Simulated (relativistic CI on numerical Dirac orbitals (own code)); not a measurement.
# Sr²⁺: one ion under different settings

How much do the settings matter for Sr²⁺? One ion, several inputs.

The numbers are computed with relativistic CI on numerical Dirac orbitals (own code) version 3 (Dirac-Coulomb-Breit CI, KLI orbitals optimised for each configuration, model QED (radiative potential, 1s self-energy scaled to tabulated hydrogen-like ionisation energies), numerical settings as typed), except any that are marked as measured or tabulated.

## Step 1: What is computed

| Quantity | Value |
| --- | --- |
| ion | Sr²⁺ (Sr III) |
| nuclear charge | 38 |
| electrons | 36 |
| isotope | A = 88 |

## Step 2: Usual settings

Settings of the run:

```ini
atom Sr  Z=38  charge=2  electrons=36
nucleus A=88  rms_radius_fm=4.2240
hamiltonian dirac-coulomb  breit=on  qed=on  c_scale=1
orbitals kli  potential=per-configuration
slater_scale 1
correlation none
mixing on
grid step=0.0125 r_max=49.7
scf mixing=0.4 start=green max_iterations=150 tolerance=2e-08 node_fill=0.05
configurations
  [Ar] 3d10 4s2 4p6
  [Ar] 3d10 4s2 4p5 4d
  [Ar] 3d10 4s2 4p4 4d2
end
```

The run is started by

```
> python run_levels.py task.json out
```

One command runs all members of the session, one after another, from task.json.

From the run's result record (rounded, not every field):

```text
{
  "status": "converged",
  "levels [i, E_cm, J2, conf, term, w_term, w_jj]": [
    [0, 0, 0, "4p6", "1S", 0.9734, 0.9734],
    [1, 186998.91, 0, "4p5 4d", "3P*", 1, 1],
    [2, 188357.92, 2, "4p5 4d", "3P*", 0.9844, 0.6354],
    [3, 191106.02, 4, "4p5 4d", "3P*", 0.9444, 0.6043],
    [4, 194184.09, 8, "4p5 4d", "3F*", 1, 1],
    [5, 196536.18, 6, "4p5 4d", "3F*", 0.9023, 0.8062],
    [6, 199328.8, 4, "4p5 4d", "3F*", 0.8275, 0.5283],
    [7, 206296.6, 6, "4p5 4d", "3D*", 0.619, 0.9629],
    [8, 209678.24, 4, "4p5 4d", "1D*", 0.5048, 0.6077],
    [9, 210592.05, 2, "4p5 4d", "3D*", 0.9803, 0.5025],
    [10, 211987.56, 4, "4p5 4d", "3D*", 0.5699, 0.7034],
    [11, 213038.07, 6, "4p5 4d", "1F*", 0.5603, 0.8394],
    [12, 264934.9, 2, "4p5 4d", "1P*", 0.9946, 0.5404],
    [13, 361805.05, 4, "4p4 4d2", "5S", 0.9669, 0.3296],
    "... 16 more rows left out ..."
  ],
  "total_energy [Ha]": -3174.7027201,
  "n_levels_all": 124,
  "overlap": 2.67786e-12,
  "scf_iterations": [11, 11, 11],
  "orbital_energies [Ha]": {"1s": -585.589, "2s": -79.9228, "2p1/2": -72.7735, "2p3/2": -70.2663, "3s": -13.1048, "3p1/2": -10.5043, "3p3/2": -10.1199, "3d3/2": -5.55852, "3d5/2": -5.49157, "4s": -2.23432, "4p1/2": -1.59912, "4p3/2": -1.55706},
  "configurations [conf, odd, states, E_av_Ha, breit_Ha, qed_Ha]": [
    ["4p6", 0, 1, -3177.506849, 1.718, 1.151],
    ["4p5 4d", 1, 60, -3176.636182, 1.717, 1.151],
    ["4p4 4d2", 0, 675, -3175.7068, 1.716, 1.151]
  ],
  "scf_steps of the first configuration [iteration, E_Ha, residual, outer_eigenvalue_Ha]": [
    [1, -3164.543063, 2.11, -2.601],
    [2, -3176.089126, 0.683, -1.816],
    [3, -3177.479171, 0.0918, -1.525],
    [4, -3177.499485, 0.062, -1.576],
    [5, -3177.506791, 0.00152, -1.556],
    [6, -3177.506784, 0.00146, -1.557],
    [7, -3177.506842, 0.000147, -1.557],
    [8, -3177.50685, 3.53e-05, -1.557],
    [9, -3177.506849, 4.59e-07, -1.557],
    [10, -3177.506849, 3.41e-07, -1.557],
    [11, -3177.506849, 1.28e-09, -1.557]
  ]
}
```

It took 0.28 s on 1 thread, shared host.

## Step 3: QED terms off

The settings differ from step 2 so:

```diff
@@ -2,3 +2,3 @@
 nucleus A=88  rms_radius_fm=4.2240
-hamiltonian dirac-coulomb  breit=on  qed=on  c_scale=1
+hamiltonian dirac-coulomb  breit=on  qed=off  c_scale=1
 orbitals kli  potential=per-configuration
```

Results of the run:

```text
{
  "status": "converged",
  "levels [i, E_cm, J2, conf, term, w_term]": [
    [0, 0, 0, "4p6", "1S", 0.9734],
    [1, 186995.28, 0, "4p5 4d", "3P*", 1],
    [2, 188351.84, 2, "4p5 4d", "3P*", 0.9845],
    [3, 191095.12, 4, "4p5 4d", "3P*", 0.9446],
    [4, 194178.15, 8, "4p5 4d", "3F*", 1],
    [5, 196528.98, 6, "4p5 4d", "3F*", 0.9026],
    [6, 199317.73, 4, "4p5 4d", "3F*", 0.8281],
    [7, 206290.75, 6, "4p5 4d", "3D*", 0.619],
    "... 22 more rows left out ..."
  ],
  "total_energy [Ha]": -3175.8533217,
  "n_levels_all": 124,
  "overlap": 2.67786e-12,
  "scf_iterations": [11, 11, 11],
  "orbital_energies [Ha]": {"1s": -585.589, "2s": -79.9228, "2p1/2": -72.7735, "2p3/2": -70.2663, "3s": -13.1048, "3p1/2": -10.5043, "3p3/2": -10.1199, "3d3/2": -5.55852, "3d5/2": -5.49157, "4s": -2.23432, "4p1/2": -1.59912, "4p3/2": -1.55706},
  "configurations [conf, odd, states, E_av_Ha, breit_Ha, qed_Ha]": [
    ["4p6", 0, 1, -3177.506849, 1.718, 0],
    ["4p5 4d", 1, 60, -3176.636182, 1.717, 0],
    ["4p4 4d2", 0, 675, -3175.7068, 1.716, 0]
  ],
  "scf_steps of the first configuration [iteration, E_Ha, residual, outer_eigenvalue_Ha]": [
    [1, -3164.543063, 2.11, -2.601],
    [2, -3176.089126, 0.683, -1.816],
    [3, -3177.479171, 0.0918, -1.525],
    [4, -3177.499485, 0.062, -1.576],
    [5, -3177.506791, 0.00152, -1.556],
    [6, -3177.506784, 0.00146, -1.557],
    [7, -3177.506842, 0.000147, -1.557],
    [8, -3177.50685, 3.53e-05, -1.557],
    [9, -3177.506849, 4.59e-07, -1.557],
    [10, -3177.506849, 3.41e-07, -1.557],
    [11, -3177.506849, 1.28e-09, -1.557]
  ]
}
```

It took 0.23 s on 1 thread, shared host.

## Step 4: Grid step 0.02, tolerance 1e-06, Slater scale 1.2

Settings of the run:

```ini
atom Sr  Z=38  charge=2  electrons=36
nucleus A=88  rms_radius_fm=4.2240
hamiltonian dirac-coulomb  breit=on  qed=on  c_scale=1
orbitals kli  potential=per-configuration
slater_scale 1.2
correlation none
mixing on
grid step=0.02 r_max=49.7
scf mixing=0.4 start=green max_iterations=150 tolerance=1e-06 node_fill=0.05
configurations
  [Ar] 3d10 4s2 4p6
  [Ar] 3d10 4s2 4p5 4d
  [Ar] 3d10 4s2 4p4 4d2
end
```

Results of the run:

```text
{
  "status": "converged",
  "levels [i, E_cm, J2, conf, term, w_term]": [
    [0, 0, 0, "4p6", "1S", 0.9656],
    [1, 189275.65, 0, "4p5 4d", "3P*", 1],
    [2, 190703.69, 2, "4p5 4d", "3P*", 0.9883],
    [3, 193603.84, 4, "4p5 4d", "3P*", 0.9592],
    [4, 197826.07, 8, "4p5 4d", "3F*", 1],
    [5, 200379.72, 6, "4p5 4d", "3F*", 0.924],
    [6, 203306.82, 4, "4p5 4d", "3F*", 0.8801],
    [7, 212362.03, 6, "4p5 4d", "3D*", 0.6243],
    "... 22 more rows left out ..."
  ],
  "total_energy [Ha]": -3174.7263225,
  "n_levels_all": 124,
  "overlap": 7.02607e-11,
  "scf_iterations": [10, 10, 10],
  "orbital_energies [Ha]": {"1s": -585.589, "2s": -79.9228, "2p1/2": -72.7735, "2p3/2": -70.2663, "3s": -13.1048, "3p1/2": -10.5043, "3p3/2": -10.1199, "3d3/2": -5.55852, "3d5/2": -5.49157, "4s": -2.23432, "4p1/2": -1.59912, "4p3/2": -1.55706},
  "configurations [conf, odd, states, E_av_Ha, breit_Ha, qed_Ha]": [
    ["4p6", 0, 1, -3177.50675, 1.718, 1.151],
    ["4p5 4d", 1, 60, -3176.636083, 1.717, 1.151],
    ["4p4 4d2", 0, 675, -3175.706701, 1.716, 1.151]
  ],
  "scf_steps of the first configuration [iteration, E_Ha, residual, outer_eigenvalue_Ha]": [
    [1, -3164.542967, 2.11, -2.601],
    [2, -3176.089028, 0.683, -1.816],
    [3, -3177.479072, 0.0918, -1.525],
    [4, -3177.499384, 0.062, -1.576],
    [5, -3177.506692, 0.00152, -1.556],
    [6, -3177.506685, 0.00146, -1.557],
    [7, -3177.506742, 0.000155, -1.557],
    [8, -3177.506751, 3.54e-05, -1.557],
    [9, -3177.50675, 1.67e-06, -1.557],
    [10, -3177.50675, 3.84e-07, -1.557]
  ]
}
```

It took 0.19 s on 1 thread, shared host.

## Step 5: Iteration limit 20

Settings of the run:

```ini
atom Sr  Z=38  charge=2  electrons=36
nucleus A=88  rms_radius_fm=4.2240
hamiltonian dirac-coulomb  breit=on  qed=on  c_scale=1
orbitals kli  potential=per-configuration
slater_scale 1
correlation none
mixing on
grid step=0.0125 r_max=49.7
scf mixing=0.4 start=green max_iterations=20 tolerance=2e-08 node_fill=0.05
configurations
  [Ar] 3d10 4s2 4p6
  [Ar] 3d10 4s2 4p5 4d
  [Ar] 3d10 4s2 4p4 4d2
end
```

Results of the run:

```text
{
  "status": "converged",
  "levels [i, E_cm, J2, conf, term, w_term]": [
    [0, 0, 0, "4p6", "1S", 0.9734],
    [1, 186998.91, 0, "4p5 4d", "3P*", 1],
    [2, 188357.92, 2, "4p5 4d", "3P*", 0.9844],
    [3, 191106.02, 4, "4p5 4d", "3P*", 0.9444],
    [4, 194184.09, 8, "4p5 4d", "3F*", 1],
    [5, 196536.18, 6, "4p5 4d", "3F*", 0.9023],
    [6, 199328.8, 4, "4p5 4d", "3F*", 0.8275],
    [7, 206296.6, 6, "4p5 4d", "3D*", 0.619],
    "... 22 more rows left out ..."
  ],
  "total_energy [Ha]": -3174.7027201,
  "n_levels_all": 124,
  "overlap": 2.67786e-12,
  "scf_iterations": [11, 11, 11],
  "orbital_energies [Ha]": {"1s": -585.589, "2s": -79.9228, "2p1/2": -72.7735, "2p3/2": -70.2663, "3s": -13.1048, "3p1/2": -10.5043, "3p3/2": -10.1199, "3d3/2": -5.55852, "3d5/2": -5.49157, "4s": -2.23432, "4p1/2": -1.59912, "4p3/2": -1.55706},
  "configurations [conf, odd, states, E_av_Ha, breit_Ha, qed_Ha]": [
    ["4p6", 0, 1, -3177.506849, 1.718, 1.151],
    ["4p5 4d", 1, 60, -3176.636182, 1.717, 1.151],
    ["4p4 4d2", 0, 675, -3175.7068, 1.716, 1.151]
  ],
  "scf_steps of the first configuration [iteration, E_Ha, residual, outer_eigenvalue_Ha]": [
    [1, -3164.543063, 2.11, -2.601],
    [2, -3176.089126, 0.683, -1.816],
    [3, -3177.479171, 0.0918, -1.525],
    [4, -3177.499485, 0.062, -1.576],
    [5, -3177.506791, 0.00152, -1.556],
    [6, -3177.506784, 0.00146, -1.557],
    [7, -3177.506842, 0.000147, -1.557],
    [8, -3177.50685, 3.53e-05, -1.557],
    [9, -3177.506849, 4.59e-07, -1.557],
    [10, -3177.506849, 3.41e-07, -1.557],
    [11, -3177.506849, 1.28e-09, -1.557]
  ]
}
```

Wall time 0.27 s (1 thread, shared host).

## Step 6: Nuclear radius 3.8016, speed-of-light factor 2

Settings of the run:

```ini
atom Sr  Z=38  charge=2  electrons=36
nucleus A=88  rms_radius_fm=3.8016
hamiltonian dirac-coulomb  breit=on  qed=on  c_scale=2
orbitals kli  potential=per-configuration
slater_scale 1
correlation none
mixing on
grid step=0.0125 r_max=49.7
scf mixing=0.4 start=green max_iterations=150 tolerance=2e-08 node_fill=0.05
configurations
  [Ar] 3d10 4s2 4p6
  [Ar] 3d10 4s2 4p5 4d
  [Ar] 3d10 4s2 4p4 4d2
end
```

Results of the run:

```text
{
  "status": "converged",
  "levels [i, E_cm, J2, conf, term, w_term]": [
    [0, 0, 0, "4p6", "1S", 0.9724],
    [1, 187887.16, 0, "4p5 4d", "3P*", 1],
    [2, 188287.34, 2, "4p5 4d", "3P*", 0.9988],
    [3, 189099.47, 4, "4p5 4d", "3P*", 0.9963],
    [4, 194768.77, 8, "4p5 4d", "3F*", 1],
    [5, 195608.52, 6, "4p5 4d", "3F*", 0.9914],
    [6, 196350.6, 4, "4p5 4d", "3F*", 0.9926],
    [7, 207050.31, 6, "4p5 4d", "3D*", 0.7338],
    "... 22 more rows left out ..."
  ],
  "total_energy [Ha]": -3140.9966536,
  "n_levels_all": 124,
  "overlap": 2.65985e-12,
  "scf_iterations": [11, 11, 11],
  "orbital_energies [Ha]": {"1s": -576.787, "2s": -77.8996, "2p1/2": -70.9977, "2p3/2": -70.3919, "3s": -12.76, "3p1/2": -10.2341, "3p3/2": -10.1417, "3d3/2": -5.60429, "3d5/2": -5.58745, "4s": -2.19387, "4p1/2": -1.57615, "4p3/2": -1.56599},
  "configurations [conf, odd, states, E_av_Ha, breit_Ha, qed_Ha]": [
    ["4p6", 0, 1, -3142.275853, 0.4227, 0.9228],
    ["4p5 4d", 1, 60, -3141.415077, 0.4225, 0.9228],
    ["4p4 4d2", 0, 675, -3140.497546, 0.4222, 0.9229]
  ],
  "scf_steps of the first configuration [iteration, E_Ha, residual, outer_eigenvalue_Ha]": [
    [1, -3130.469487, 2.03, -2.573],
    [2, -3140.988006, 0.662, -1.817],
    [3, -3142.254013, 0.084, -1.534],
    [4, -3142.270387, 0.0549, -1.582],
    [5, -3142.27577, 0.00156, -1.564],
    [6, -3142.275808, 0.00103, -1.566],
    [7, -3142.275848, 7.5e-05, -1.566],
    [8, -3142.275853, 1.87e-05, -1.566],
    [9, -3142.275853, 2.28e-07, -1.566],
    [10, -3142.275853, 4.08e-07, -1.566],
    [11, -3142.275853, 1.13e-09, -1.566]
  ]
}
```

Wall time 0.27 s (1 thread, shared host).

A changed speed of light describes a fictitious ion. The QED potentials keep the true α.

## Step 7: Tolerance 1e-14

Settings of the run:

```ini
atom Sr  Z=38  charge=2  electrons=36
nucleus A=88  rms_radius_fm=4.2240
hamiltonian dirac-coulomb  breit=on  qed=on  c_scale=1
orbitals kli  potential=per-configuration
slater_scale 1
correlation none
mixing on
grid step=0.0125 r_max=49.7
scf mixing=0.4 start=green max_iterations=82 tolerance=1e-14 node_fill=0.05
configurations
  [Ar] 3d10 4s2 4p6
  [Ar] 3d10 4s2 4p5 4d
  [Ar] 3d10 4s2 4p4 4d2
end
```

Results of the run:

```text
{
  "status": "converged",
  "levels [i, E_cm, J2, conf, term, w_term]": [
    [0, 0, 0, "4p6", "1S", 0.9734],
    [1, 186998.91, 0, "4p5 4d", "3P*", 1],
    [2, 188357.92, 2, "4p5 4d", "3P*", 0.9844],
    [3, 191106.02, 4, "4p5 4d", "3P*", 0.9444],
    [4, 194184.09, 8, "4p5 4d", "3F*", 1],
    [5, 196536.18, 6, "4p5 4d", "3F*", 0.9023],
    [6, 199328.8, 4, "4p5 4d", "3F*", 0.8275],
    [7, 206296.6, 6, "4p5 4d", "3D*", 0.619],
    "... 22 more rows left out ..."
  ],
  "total_energy [Ha]": -3174.7027201,
  "n_levels_all": 124,
  "overlap": 2.67708e-12,
  "scf_iterations": [30, 44, 32],
  "orbital_energies [Ha]": {"1s": -585.589, "2s": -79.9228, "2p1/2": -72.7735, "2p3/2": -70.2663, "3s": -13.1048, "3p1/2": -10.5043, "3p3/2": -10.1199, "3d3/2": -5.55852, "3d5/2": -5.49157, "4s": -2.23432, "4p1/2": -1.59912, "4p3/2": -1.55706},
  "configurations [conf, odd, states, E_av_Ha, breit_Ha, qed_Ha]": [
    ["4p6", 0, 1, -3177.506849, 1.718, 1.151],
    ["4p5 4d", 1, 60, -3176.636182, 1.717, 1.151],
    ["4p4 4d2", 0, 675, -3175.7068, 1.716, 1.151]
  ],
  "scf_steps of the first configuration [iteration, E_Ha, residual, outer_eigenvalue_Ha]": [
    [1, -3164.543063, 2.11, -2.601],
    [2, -3176.089126, 0.683, -1.816],
    [3, -3177.479171, 0.0918, -1.525],
    [4, -3177.499485, 0.062, -1.576],
    [5, -3177.506791, 0.00152, -1.556],
    [6, -3177.506784, 0.00146, -1.557],
    [7, -3177.506842, 0.000147, -1.557],
    [8, -3177.50685, 3.53e-05, -1.557],
    [9, -3177.506849, 4.59e-07, -1.557],
    [10, -3177.506849, 3.41e-07, -1.557],
    ["...", "...", "...", "..."],
    [21, -3177.506849, 5.16e-13, -1.557],
    [22, -3177.506849, 4.89e-13, -1.557],
    [23, -3177.506849, 3.8e-13, -1.557],
    [24, -3177.506849, 2.32e-13, -1.557],
    [25, -3177.506849, 7.6e-14, -1.557],
    [26, -3177.506849, 3.14e-14, -1.557],
    [27, -3177.506849, 2.22e-14, -1.557],
    [28, -3177.506849, 3.62e-14, -1.557],
    [29, -3177.506849, 2.46e-14, -1.557],
    [30, -3177.506849, 9.01e-15, -1.557]
  ]
}
```

It took 0.47 s on 1 thread, shared host.

The value lies outside the usual range, yet the result is unchanged in this case.

## Step 8: Comparison

| setting | total energy less usual (Ha) | largest shift of a level among the lowest eight of both runs, same label and place (cm⁻¹) | SCF iterations | time | lowest level | kind of change |
| --- | --- | --- | --- | --- | --- | --- |
| usual | 0 | 0 | 33 | 0.28 s | 4p6 1S0 | - |
| QED terms off | -1.15 | 11.1 | 33 | 0.23 s | 4p6 1S0 | model term |
| grid step 0.02, tolerance 1e-06, Slater scale 1.2 | -0.0236 | 6070 | 30 | 0.19 s | 4p6 1S0 | model term |
| iteration limit 20 | 0 | 0 | 33 | 0.27 s | 4p6 1S0 | numerical |
| nuclear radius 3.8016, speed-of-light factor 2 | 33.7 | 2980 | 33 | 0.27 s | 4p6 1S0 | unphysical constant |
| tolerance 1e-14 | 0 | 0 | 106 | 0.47 s | 4p6 1S0 | extreme, harmless here |

## Step 9: What came out

```
                    quantity          value
lowest level, usual settings        4p6 1S0
                total energy  -3174.7027 Ha
            first excitation    186999 cm⁻¹
```

What this shows: Among the runs whose levels can be followed, they move most under «grid step 0.02, tolerance 1e-06, Slater scale 1.2» (model term), by up to 6070 cm⁻¹. No visible change in the result comes from «iteration limit 20» or «tolerance 1e-14». «Tolerance 1e-14» costs 106 SCF iterations against 33. Only the listed configurations are in the model. In a near-neutral ion this small CI can misplace whole configurations by 10,000 cm⁻¹ or more.
